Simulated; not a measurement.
# RaSi (CsCl type): a single-point run

Wanted: a converged single-point run for RaSi (CsCl type), and a check of what comes out. The structure is shown as the input types it.

Computed with an electronic-structure code (DFT PBE, scalar-relativistic, plane waves, PAW, unless a step's input says otherwise).

3 further runs of the same task are left out: 3 that didn't finish.

## (1) The structure to begin with

It takes space group Pm-3m (No. 221, cubic). The conventional cell has a = 4.122 Å, b = 4.122 Å, c = 4.122 Å, α = 90.00°, β = 90.00°, γ = 90.00°. Around Ra (site symmetry m-3m) lie 8 Si at 3.57 Å. Si (site symmetry m-3m) is surrounded by 8 Ra at 3.57 Å.

As a file:

```xyz
2
Lattice="4.1225 0.0000 0.0000 0.0000 4.1225 0.0000 0.0000 0.0000 4.1225" Properties=species:S:1:pos:R:3 pbc="T T T"
Ra    0.0000    0.0000    0.0000
Si    2.0612    2.0612    2.0612
```

## (2) The run

input.yaml

```yaml
crystal:
  lattice:
    - [4.1224972519, 0.0, 0.0]
    - [0.0, 4.1224972519, 0.0]
    - [0.0, 0.0, 4.1224972519]
  atoms:
    - { symbol: Ra, position: [0.0, 0.0, 0.0] }
    - { symbol: Si, position: [0.5, 0.5, 0.5] }
basis:
  ecutwfc: 600
  ecutrho_ratio: 5
kpoints:
  mp_grid: { grid: [8, 8, 8] }
hamiltonian:
  xc: pbe
scf:
  occupations: { method: gaussian, width: 0.05 }
  convergence: { dr2_threshold: 1.0e-20 }
  max_iter: 75
output:
  forces: true
  stress: true
```

Launch:

```
dft run input.yaml --threads 2 --pin off --max-ram 3072MiB --backend cpu --events-out ev --progress --plain --runs-dir out
```

Q: Will this input give a usable result? If not, why, and what should change?

The run converged and reported no error. That alone doesn't make the input a sound one.

Look at the input: scf.convergence.dr2_threshold is 1.0e-20. What could go wrong: threshold needlessly tight. Once met, so tight a threshold does no harm; it costs cycles.

Run again and compare: delete scf.convergence.dr2_threshold (the default then holds).

Cost: of two timed runs behind this (inputs of 2 atoms), the shorter took 2.4 s of wall time and the longer 3 s, on 2 threads (processor not recorded). Of these: PBE single point, 2.4 s. The program was a development build.
